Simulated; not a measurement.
# La5I: what a guessed cell relaxes into, part 3 of 3

Where does this trial cell of La5I go when cell and atoms are let free?

DFT PBE, scalar-relativistic, plane waves, PAW. The steps go on from the part before.

### Step 4. A run with other settings

Contents of input.yaml:

```yaml
crystal:
  lattice:
    - [6.7169542201, 2.9e-09, 0.0]
    - [-3.3584771125, 5.8170529892, 0.0]
    - [0.0, 0.0, 5.9853594497]
  atoms:
    - { symbol: La, position: [0.5, 0.0, 0.5] }
    - { symbol: La, position: [0.5, 0.5, 0.5] }
    - { symbol: La, position: [0.0, 0.5, 0.5] }
    - { symbol: La, position: [0.3333333333, 0.6666666667, 0.0] }
    - { symbol: La, position: [0.6666666667, 0.3333333333, 0.0] }
    - { symbol: I, position: [0.0, 0.0, 0.0] }
basis:
  ecutwfc: 420
kpoints:
  mp_grid: { grid: [6, 6, 8] }
hamiltonian:
  xc: pbe
scf:
  max_iter: 80
output:
  forces: true
  eigenvalues: true
  stress: true
```

Started as:

```sh
$ dft run input.yaml --threads 1 --pin off --max-ram 2560MiB --backend cpu --events-out ev --progress --plain --runs-dir out
```

The log of the run:

```text
Error: YAML parse error: `scf.occupations.method` is required: fixed only where the cell keeps a band gap throughout the run, explicit beside scf.occupations.values (under evaluate: without them), else a smearing such as fermi_dirac (scf.occupations.width is optional; its entry in the input reference gives the default)
```

Run time: 0.03 s. Hardware: 1 thread of Intel Xeon at 2.70GHz, shared host; peak memory 0.027 GiB.

### Step 5. What went wrong

Nothing was computed: the input was turned down at the start. It says: «`scf.occupations.method` is required: fixed only where the cell keeps a band gap throughout the run, explicit beside scf.occupations.values (under evaluate: without them) ...»

In the input, scf.occupations.method is missing; scf.occupations.width is missing. A required setting is missing, and the program won't guess it.

What to do: set scf.occupations.method to gaussian and scf.occupations.width to 0.1.

### Step 6. Relaxing again on a mesh for the new cell

Contents of input.yaml:

```yaml
crystal:
  lattice:
    - [6.7169542201, 2.9e-09, 0.0]
    - [-3.3584771125, 5.8170529892, 0.0]
    - [0.0, 0.0, 5.9853594497]
  atoms:
    - { symbol: La, position: [0.5, 0.0, 0.5] }
    - { symbol: La, position: [0.5, 0.5, 0.5] }
    - { symbol: La, position: [0.0, 0.5, 0.5] }
    - { symbol: La, position: [0.3333333333, 0.6666666667, 0.0] }
    - { symbol: La, position: [0.6666666667, 0.3333333333, 0.0] }
    - { symbol: I, position: [0.0, 0.0, 0.0] }
basis:
  ecutwfc: 420
kpoints:
  mp_grid: { grid: [6, 6, 6] }
hamiltonian:
  xc: pbe
scf:
  occupations: { method: gaussian, width: 0.1 }
output:
  forces: true
  stress: true
  eigenvalues: true
  write_density: true
  write_potential: true
  elf: true
  volumetric_format: npy
relax:
  adjacent_minimum: "off"
  f_tol: 0.01
  max_steps: 80
  cell: { stress_tol: 0.05 }
```

Started as:

```sh
$ dft run input.yaml --threads 1 --pin off --max-ram 2560MiB --backend cpu --events-out ev --progress --plain --runs-dir out
```

The log of the run:

```text
Warning: RAYON_NUM_THREADS=1 ignored (pool sized by the plan → 1); use --threads N
[... 9 set-up lines as earlier in the session ...]
Crystal: 6 atoms, lattice volume = 233.865 Å³
Basis set: ecut = 420 eV, 4521 PW (Γ), exchange–correlation on 90×90×90 points (8 copies of the dense FFT grid, shifted against one another)
Bands: 44, of which v1, the nominal top of the filled ones, is band 36 counted from 1 (35 counted from 0)
[... 1 set-up line as earlier in the session ...]
Space group: P6/mmm (ITA 191), of the structure as read, at distance tolerance 6.2e-5 Å
k-points: 28 of 216
[... 8 set-up lines as earlier in the session ...]
SCF iter   1: F=—  HF=-38761.595966 eV  |F-HF|=—  |Δ(HF+E_count)|=         —  Δρ=4.71e-3  dr2=1.83e-1  ethr=1.77e-3  ⟨swp⟩=7.4  Hψ=5664  notcnv=0
preconditioner: auto → Kerker (q_TF=auto, 2.242 Å⁻¹)  [metal: Δε(μ)=0.003 eV  Ē_g=2.271 eV  σ=0.100 eV  W_gap=0.02  n_scr=46 (ndim 8)  ℏωp=10.9 eV  f_vac=0.002  D(μ)=14.49/eV (n_scr^D=150)]
SCF iter   2: F=—  HF=-38761.568501 eV  |F-HF|=—  |Δ(HF+E_count)|=   2.75e-2  Δρ=2.83e-3  dr2=7.14e-2  ethr=2.55e-4  ⟨swp⟩=2.3  Hψ=1542  notcnv=0  defer=14
SCF iter   3: F=—  HF=-38761.555709 eV  |F-HF|=—  |Δ(HF+E_count)|=   1.28e-2  Δρ=7.36e-4  dr2=4.86e-3  ethr=9.91e-5  ⟨swp⟩=2.4  Hψ=1684  notcnv=0  defer=14
SCF iter   4: F=—  HF=-38761.555079 eV  |F-HF|=—  |Δ(HF+E_count)|=   6.31e-4  Δρ=3.81e-4  dr2=8.21e-4  ethr=6.75e-6  ⟨swp⟩=2.0  Hψ=2104  notcnv=0  defer=14
SCF iter   5: F=—  HF=-38761.555030 eV  |F-HF|=—  |Δ(HF+E_count)|=   4.92e-5  Δρ=1.47e-4  dr2=5.89e-5  ethr=1.14e-6  ⟨swp⟩=2.0  Hψ=1549  notcnv=0  defer=14
SCF iter   6: F=—  HF=-38761.554955 eV  |F-HF|=—  |Δ(HF+E_count)|=   7.46e-5  Δρ=4.93e-5  dr2=1.36e-5  ethr=8.18e-8  ⟨swp⟩=2.6  Hψ=2338  notcnv=0  defer=21
SCF iter   7: F=—  HF=-38761.554960 eV  |F-HF|=—  |Δ(HF+E_count)|=   5.06e-6  Δρ=1.80e-5  dr2=1.43e-6  ethr=1.89e-8  ⟨swp⟩=2.0  Hψ=1578  notcnv=0  defer=21
SCF iter   8: F=—  HF=-38761.554961 eV  |F-HF|=—  |Δ(HF+E_count)|=   9.82e-7  Δρ=6.48e-6  dr2=2.25e-7  ethr=1.98e-9  ⟨swp⟩=2.1  Hψ=1926  notcnv=0  defer=21
SCF iter   9: F=-38761.554961 eV  HF=-38761.554961 eV  |F-HF|=6.69e-10  |Δ(HF+E_count)|=   8.81e-8  Δρ=2.49e-6  dr2=3.36e-8  ethr=1.39e-10  ⟨swp⟩=20.5  Hψ=10534  notcnv=0
SCF 1 converged in 9 iterations: F = -38761.554961 eV  dr2 = 3.36e-8
relax step   1: F+E_penalty+E_count = -38761.55496118 eV  Δ(F+E_penalty+E_count) = +0.000e0 eV  max|allowed force component| = 4.934e-17 eV/Å  Δτ_max = 0.0000 Å  P = -0.047 GPa  Ω = 233.865 Å³  (9 SCF iters, dr2 threshold 1.00e-7 eV, accepted)
Crystal: 6 atoms, lattice volume = 233.554 Å³
Basis set: ecut = 420 eV, 4519 PW (Γ), exchange–correlation on 90×90×90 points (8 copies of the dense FFT grid, shifted against one another)
[... 2 set-up lines as earlier in the session ...]
iter 1 solved again at ethr=4.27e-7 eV; its pass at ethr=3.10e-3 eV (dr2=3.08e-4 eV) is discarded
SCF iter   1: F=—  HF=-38761.555211 eV  |F-HF|=—  |Δ(HF+E_count)|=         —  Δρ=1.60e-4  dr2=3.40e-4  ethr=4.27e-7  ⟨swp⟩=2.3  Hψ=6586  notcnv=0
preconditioner: auto → Kerker (q_TF=auto, 2.242 Å⁻¹)  [metal: Δε(μ)=0.015 eV  Ē_g=2.298 eV  σ=0.100 eV  W_gap=0.08  n_scr=46 (ndim 8)  ℏωp=10.9 eV  f_vac=0.001  D(μ)=14.48/eV (n_scr^D=150)]
SCF iter   2: F=—  HF=-38761.555166 eV  |F-HF|=—  |Δ(HF+E_count)|=   4.55e-5  Δρ=9.16e-5  dr2=1.23e-4  ethr=4.27e-7  ⟨swp⟩=1.5  Hψ=1255  notcnv=0
SCF iter   3: F=—  HF=-38761.555134 eV  |F-HF|=—  |Δ(HF+E_count)|=   3.17e-5  Δρ=3.10e-5  dr2=7.21e-6  ethr=1.70e-7  ⟨swp⟩=2.0  Hψ=1508  notcnv=0
SCF iter   4: F=—  HF=-38761.555128 eV  |F-HF|=—  |Δ(HF+E_count)|=   6.16e-6  Δρ=1.68e-5  dr2=1.89e-6  ethr=1.00e-8  ⟨swp⟩=2.0  Hψ=1558  notcnv=0
SCF iter   5: F=—  HF=-38761.555044 eV  |F-HF|=—  |Δ(HF+E_count)|=   8.39e-5  Δρ=6.26e-6  dr2=2.52e-7  ethr=2.62e-9  ⟨swp⟩=2.0  Hψ=1446  notcnv=0
SCF iter   6: F=—  HF=-38761.555044 eV  |F-HF|=—  |Δ(HF+E_count)|=   1.06e-8  Δρ=2.00e-6  dr2=1.58e-8  ethr=3.49e-10  ⟨swp⟩=2.0  Hψ=2259  notcnv=0
SCF iter   7: F=-38761.555044 eV  HF=-38761.555044 eV  |F-HF|=1.00e-9  |Δ(HF+E_count)|=   1.48e-8  Δρ=6.35e-7  dr2=2.10e-9  ethr=9.41e-12  ⟨swp⟩=10.7  Hψ=8630  notcnv=0
SCF 2 converged in 7 iterations: F = -38761.555044 eV  dr2 = 2.10e-9
relax step   2: F+E_penalty+E_count = -38761.55504427 eV  Δ(F+E_penalty+E_count) = -8.309e-5 eV  max|allowed force component| = 2.313e-17 eV/Å  Δτ_max = 0.0000 Å  P = -0.025 GPa  Ω = 233.554 Å³  energy of the carried Pulay correction = +1.225e-5 eV  (7 SCF iters, dr2 threshold 6.78e-9 eV, accepted)
Basis set: ecut = 420 eV, 4519 PW (Γ), exchange–correlation on 90×90×80 points (8 copies of the dense FFT grid, shifted against one another)
Initial wavefunctions: pseudopotential atomic-orbital guess (no wavefunctions were taken with the density)
iter 1 solved again at ethr=3.06e-7 eV; its pass at ethr=3.10e-3 eV (dr2=2.20e-4 eV) is discarded
SCF iter   1: F=—  HF=-38761.555027 eV  |F-HF|=—  |Δ(HF+E_count)|=         —  Δρ=1.82e-6  dr2=1.12e-8  ethr=3.06e-7  ⟨swp⟩=5.2  Hψ=10030  notcnv=0
eigensolver tolerance schedule: the retry pair's looser diagonalisation over-reported the residual by 19638.44 of it (diagonalisation noise at an unbounded share of the residual, at the tolerance the schedule requests for it); recorded, not acted on — ethr = c·dr2/N_el stays at c = 1.0e-1
preconditioner: auto → Kerker (q_TF=auto, 2.242 Å⁻¹)  [metal: Δε(μ)=0.015 eV  Ē_g=2.301 eV  σ=0.100 eV  W_gap=0.09  n_scr=46 (ndim 8)  ℏωp=10.9 eV  f_vac=0.001  D(μ)=14.48/eV (n_scr^D=150)]
SCF iter   2: F=—  HF=-38761.555031 eV  |F-HF|=—  |Δ(HF+E_count)|=   3.56e-6  Δρ=9.03e-7  dr2=2.13e-9  ethr=1.56e-11  ⟨swp⟩=4.6  Hψ=4069  notcnv=0
SCF iter   3: F=—  HF=-38761.555031 eV  |F-HF|=—  |Δ(HF+E_count)|=  3.27e-10  Δρ=6.21e-7  dr2=1.09e-9  ethr=2.96e-12  ⟨swp⟩=1.7  Hψ=1392  notcnv=0
SCF iter   4: F=—  HF=-38761.555031 eV  |F-HF|=—  |Δ(HF+E_count)|=  6.18e-10  Δρ=1.69e-7  dr2=1.37e-10  ethr=1.52e-12  ⟨swp⟩=2.0  Hψ=1487  notcnv=0
SCF iter   5: F=—  HF=-38761.555031 eV  |F-HF|=—  |Δ(HF+E_count)|=  6.55e-11  Δρ=1.66e-7  dr2=8.09e-11  ethr=1.00e-12  ⟨swp⟩=10.1  Hψ=7089  notcnv=0
SCF iter   6: F=-38761.555031 eV  HF=-38761.555031 eV  |F-HF|=2.18e-11  |Δ(HF+E_count)|=  1.46e-11  Δρ=9.67e-8  dr2=3.36e-11  ethr=1.00e-12  ⟨swp⟩=6.8  Hψ=5669  notcnv=0
SCF 3 converged in 6 iterations: F = -38761.555031 eV  dr2 = 3.36e-11
relax step   3: F+E_penalty+E_count = -38761.55503079 eV  Δ(F+E_penalty+E_count) = +1.348e-5 eV  max|allowed force component| = 2.236e-17 eV/Å  Δτ_max = 0.0000 Å  P = -0.025 GPa  Ω = 233.554 Å³  stress off target by 2.72e-2 GPa  SCF on the basis re-selected at this cell (its energy is not comparable with the rows above)  (6 SCF iters)
basis re-selected at this cell: Δ(F+E_penalty+E_count) = +1.348e-5 eV, ΔP = +0.000 GPa vs the last step (what re-selecting the basis moved, of the pressure what is left beyond the Pulay correction that the steps carried, after the strain that the cell walked since its last selection, with what the two solves' SCF thresholds leave and, on support functions, any second-order correction that the steps lacked; it is no measure of the basis error at this ecutwfc). The dense FFT grid was sized anew with the basis: this SCF ran on 45×45×40 points, the steps before it on 45×45×45, so part of this shift can come from that change (see relax.cell in the input reference). This SCF's stress stands 2.72e-2 GPa from its target on what of the cell is left free (relax.cell.stress_tol is 5.00e-2 GPa) and its largest allowed force component is 2.24e-17 eV/Å (relax.f_tol is 1.00e-2 eV/Å): within both
SCF converged after 6 iterations
Free energy (F): -38761.555031 eV
Harris-Foulkes:  -38761.555031 eV  (|F-HF|=2.18e-11)
Internal energy: -38761.482630 eV  (E = F + TS)
E sigma→0 (E₀):  -38761.518830 eV
Entropy (-TS):   -0.072401 eV (-12.067 meV/atom)
Fermi energy:    10.049531 eV
--- Per-component energies (eV) ---
  E_band       = -619.253959
  E_kinetic    = 1161.565509
  E_local      = -3952.157851  (includes V_loc(G=0)·N_el)
  E_nonlocal   = 382.146736
  E_hartree    = 1692.451607
  E_xc         = -825.857514
  E_vxc        = -868.215002  (∫ρ·V_xc dr)
  E_paw        = -31894.432707  (= ΣΔE_a)
  E_vpaw       = -727.496264  (= ΣTr[D̂ρ^β])
  E_aug_tail   = -0.000037  (compensation charges beyond the density's cutoff)
  E_ewald      = -5325.198373
  E_smearing   = -0.072401  (= −TS)
  E_closure    = 0.000000  (closes the sum)
  Σ components = -38761.555031   (vs F -38761.555031, Δ=0.00e0)
--- Forces (eV/Å), atoms counted from 1 ---
  atom   1  La    -0.00000000     0.00000000     0.00000000
  atom   2  La    -0.00000000     0.00000000     0.00000000
  atom   3  La    -0.00000000     0.00000000     0.00000000
  atom   4  La    -0.00000000    -0.00000000     0.00000000
  atom   5  La     0.00000000     0.00000000    -0.00000000
  atom   6  I      0.00000000    -0.00000000     0.00000000
  max |Σ_I F_I| component: 4.63e-18 eV/Å
--- Stress (GPa, compression-positive) ---
       -0.024316       0.000000       0.000000
       -0.000000      -0.024316       0.000000
        0.000000       0.000000      -0.027235
  P = ⅓ Tr σ = -0.0253 GPa (-0.253 kbar)
--- Band table (eV; the first three rows and the last of 28) ---
  k-point 0: bands = ["-36.0969", "-36.0969", "-36.0636", "-36.0636", "-36.0550", "-22.9240", "-22.7059", "-22.6457", "-22.4786", "-22.4786", "-7.7018", "-7.4124", "-7.0457", "-7.0457", "-6.7035", "-6.7035", "-6.4961", "-6.2985", "-6.2985", "-6.2464", "-6.2464", "-5.8596", "-5.6234", "-5.4197", "-5.4197", "-3.4389", "6.1420", "6.1420", "6.6757", "7.5547", "8.2767", "9.2515", "9.2515", "9.2533", "9.5516", "9.5516", "9.6169", "10.3006", "10.3006", "10.8224", "10.8224", "11.0047", "11.2977", "11.5145"]
  k-point 1: bands = ["-36.0969", "-36.0969", "-36.0636", "-36.0636", "-36.0551", "-22.9063", "-22.7057", "-22.6649", "-22.4785", "-22.4785", "-7.7725", "-7.3073", "-7.0350", "-7.0350", "-6.8030", "-6.8030", "-6.4013", "-6.3064", "-6.3064", "-6.1339", "-6.1339", "-5.8595", "-5.7631", "-5.4264", "-5.4264", "-3.4343", "6.1120", "6.1120", "6.4981", "7.7715", "8.5049", "8.9777", "9.4558", "9.4558", "9.4604", "9.4632", "9.4632", "10.0154", "10.0154", "11.0164", "11.1598", "11.1598", "11.3338", "11.5140"]
  k-point 2: bands = ["-36.0969", "-36.0969", "-36.0636", "-36.0636", "-36.0551", "-22.8576", "-22.7166", "-22.7054", "-22.4784", "-22.4784", "-7.8911", "-7.0127", "-7.0127", "-7.0119", "-6.9374", "-6.9374", "-6.3235", "-6.3235", "-6.2339", "-6.1257", "-5.9734", "-5.9734", "-5.8594", "-5.4394", "-5.4394", "-3.4258", "6.0564", "6.0564", "6.2408", "8.1558", "8.2294", "9.0835", "9.1296", "9.1296", "9.9027", "9.9940", "9.9940", "10.0275", "10.0275", "10.6355", "11.1599", "11.1599", "11.4063", "11.4311"]
  k-point 27: bands = ["-36.0969", "-36.0969", "-36.0636", "-36.0636", "-36.0550", "-22.7398", "-22.7398", "-22.6442", "-22.6442", "-22.4792", "-7.1884", "-7.1884", "-7.0413", "-6.8090", "-6.8090", "-6.7720", "-6.3891", "-6.3891", "-6.2764", "-6.1144", "-6.1144", "-6.0198", "-6.0198", "-5.9255", "-5.7491", "-3.3850", "6.1595", "6.1595", "6.3282", "9.0521", "9.0521", "9.4430", "9.4619", "9.5192", "9.5192", "9.9148", "9.9148", "10.2598", "10.2598", "10.2756", "10.7923", "10.7923", "11.2788", "11.4251"]
--- Relaxed structure (2 steps of the walk, 2 accepted, 1 SCFs on fresh bases) ---
  F+E_penalty+E_count = -38761.55503079 eV   max|allowed force component| = 2.236e-17 eV/Å   (the final SCF, on the basis selected at the relaxed cell)
  cell:  # Å, volume = 233.5537 Å³
    - [6.7141722817473735, 2.863321920451509e-9, 0.0]
    - [-3.3570861433533965, 5.814643759946894, 0.0]
    - [0.0, 0.0, 5.982341422791582]
  atoms:
    - { symbol: La, position: [0.5, 0.0, 0.5000000000000001] }
    - { symbol: La, position: [0.5, 0.5000000000000001, 0.5000000000000001] }
    - { symbol: La, position: [0.0, 0.5000000000000001, 0.5000000000000001] }
    - { symbol: La, position: [0.33333333333333337, 0.6666666666666669, 0.0] }
    - { symbol: La, position: [0.6666666666666669, 0.33333333333333337, 0.0] }
    - { symbol: I, position: [3.7110495369801084e-36, -4.18883786059342e-36, 0.0] }
```

Wall time 71 s (1 thread of Intel Xeon at 2.70GHz, shared host); peak memory 0.63 GiB.

Step by step:

| step | E - E(step 1) (eV/cell) | largest force component (eV/Å) | pressure (GPa) | volume (Å³) |
| --- | --- | --- | --- | --- |
| 1 | 0.0000 | 0.0000 | -0.05 | 233.87 |
| 2 | -0.0001 | 0.0000 | -0.03 | 233.55 |
| 3 | -0.0001 | 0.0000 | -0.03 | 233.55 |

Step 1 is the start. Step 3 repeats the geometry before it on a plane-wave basis chosen anew for that cell, so its energy need not be comparable with the rows above.

|  | before | after | change |
| --- | --- | --- | --- |
| a (Å) | 6.717 | 6.714 | 0.0 % |
| b (Å) | 6.717 | 6.714 | 0.0 % |
| c (Å) | 5.985 | 5.982 | -0.1 % |
| volume (Å³/atom) | 38.98 | 38.93 | -0.1 % |
| shortest distance (Å) | 3.358 | 3.357 | 0.0 % |
| space group (0.01 Å) | P6/mmm | P6/mmm | same |

The run keeps the 24 symmetry operations of the start, so it could not have lowered the symmetry.

Density in a lattice plane of the grid's cell (edges 6.71 and 6.71 Å, at 0.000 of the third edge), which holds La and I.

Ten even steps from '0' (0.06 e/Å³) to '9' (19.05 e/Å³):
```
630000000000000000000036
100000000000000000000012
000000000000000000000000
000000000000000000000000
000000000000000000000000
000000000000000000000000
000000000000000000000000
000000000000000000000000
000000000000000000000000
000000000000000000000000
000000000000000000000000
000000000000000000000000
000000000000000000000000
000000000000000000000000
000000000000000000000000
000000000000000000000000
000000000000000000000000
121000000000000000000000
663000000000000000000003
972000000000000000000027
```
Columns run along the first of these edges and rows up along the second, over one cell in 24 and 20 even steps from the bottom left corner. Atoms in the plane (fractional): La at (0.33, 0.67), La at (0.67, 0.33), I at (0.00, 1.00).

ELF in the same plane.

Values, 12 rows by 12 columns:
```
0.42 0.64 0.58 0.13 0.10 0.18 0.18 0.09 0.13 0.58 0.64 0.42
0.68 0.58 0.13 0.15 0.62 0.77 0.63 0.12 0.12 0.59 0.68 0.64
0.40 0.13 0.15 0.77 0.65 0.69 0.81 0.13 0.12 0.39 0.59 0.58
0.14 0.10 0.62 0.65 0.01 0.67 0.63 0.10 0.14 0.12 0.12 0.13
0.18 0.18 0.77 0.69 0.67 0.76 0.18 0.17 0.10 0.13 0.12 0.09
0.20 0.18 0.63 0.81 0.63 0.18 0.20 0.18 0.63 0.81 0.63 0.18
0.18 0.09 0.12 0.13 0.10 0.17 0.18 0.76 0.67 0.69 0.77 0.18
0.14 0.13 0.12 0.12 0.14 0.10 0.63 0.67 0.01 0.65 0.62 0.10
0.40 0.58 0.59 0.39 0.12 0.13 0.81 0.69 0.65 0.77 0.15 0.13
0.68 0.64 0.68 0.59 0.12 0.12 0.63 0.77 0.62 0.15 0.13 0.58
0.42 0.42 0.64 0.58 0.13 0.09 0.18 0.18 0.10 0.13 0.58 0.64
0.76 0.42 0.68 0.40 0.14 0.18 0.20 0.18 0.14 0.40 0.68 0.42
```
Columns run along the first of these edges and rows up along the second, over one cell in 12 and 12 even steps from the bottom left corner. Atoms in the plane (fractional): La at (0.33, 0.67), La at (0.67, 0.33), I at (0.00, 1.00).

Both are smooth fields of the valence electrons: close to the nuclei they are not physical.

Outside the cores ELF peaks at 0.74 beside I, off the lines to its neighbours, 1.3 Å from I.

### Step 7. Variant: mp_grid.grid [3, 3, 3], accuracy low, ecutwfc left out

Contents of input.yaml:

```yaml
crystal:
  lattice:
    - [6.7141722817, 2.9e-09, 0.0]
    - [-3.3570861434, 5.8146437599, 0.0]
    - [0.0, 0.0, 5.9823414228]
  atoms:
    - { symbol: La, position: [0.5, 0.0, 0.5] }
    - { symbol: La, position: [0.5, 0.5, 0.5] }
    - { symbol: La, position: [0.0, 0.5, 0.5] }
    - { symbol: La, position: [0.3333333333, 0.6666666667, 0.0] }
    - { symbol: La, position: [0.6666666667, 0.3333333333, 0.0] }
    - { symbol: I, position: [0.0, 0.0, 0.0] }
kpoints:
  mp_grid: { grid: [3, 3, 3] }
hamiltonian:
  xc: pbe
scf:
  occupations: { method: gaussian, width: 0.1 }
output:
  forces: true
  eigenvalues: true
  stress: true
accuracy: low
```

Started as:

```sh
$ dft run input.yaml --threads 1 --pin off --max-ram 2560MiB --backend cpu --events-out ev --progress --plain --runs-dir out
```

The log of the run, shortened:

```text
Warning: RAYON_NUM_THREADS=1 ignored (pool sized by the plan → 1); use --threads N
[...]
[... 4 set-up lines as earlier in the session ...]
[...]
Crystal: 6 atoms, lattice volume = 233.554 Å³
[...]
  atom   3  La     0.00000000     0.00000000     0.00000000
  atom   4  La    -0.00000000    -0.00000000     0.00000000
  atom   5  La     0.00000000     0.00000000     0.00000000
  atom   6  I      0.00000000     0.00000000     0.00000000
[...]
--- Stress (GPa, compression-positive) ---
       -0.069221      -0.000000       0.000000
       -0.000000      -0.069221       0.000000
        0.000000       0.000000       1.025601
  P = ⅓ Tr σ = 0.2957 GPa (2.957 kbar)
--- Band table (eV; the first three rows and the last of 6) ---
[...]
```

Wall time 5.3 s (1 thread of Intel Xeon at 2.70GHz, shared host); peak memory 0.49 GiB.

```csv
run,ending,energy change,pressure (GPa),gap (eV),force (eV/Å),cycles,time
step 6,converged,0,0.0,0.00,0.00,-,71 s
variant,converged,+12.1 meV/atom,0.3,0.00,0.00,9,5.3 s
```

Changing the k-point mesh and accuracy level moves the energy by +12.1 meV/atom, and the pressure goes from 0.0 to 0.3 GPa. These settings are too coarse to quote as the system's properties.

### Step 8. Outcome

The summary covers parts 1 to 3. Changes of volume or cell count from the first structure of part 1.

```
                              quantity                                                                       value
symmetry at the end (tolerance 0.05 Å)                                                space group P6/mmm (No. 191)
                     conventional cell  a = 6.714 Å, b = 6.714 Å, c = 5.982 Å, α = 90.00°, β = 90.00°, γ = 120.00°
                                volume                                                               38.93 Å³/atom
              energy over the elements                                                               +0.31 eV/atom
                       gap on the mesh                                                                none (metal)
```

The space group P6/mmm (No. 191) is kept, and the volume per atom grows by 9.5 % from the first guess. With a positive formation energy it can't be a ground state. No finished test with a distortion of lower symmetry is shown, so the end may be a saddle point. Spin-orbit coupling is left out for I, La. 
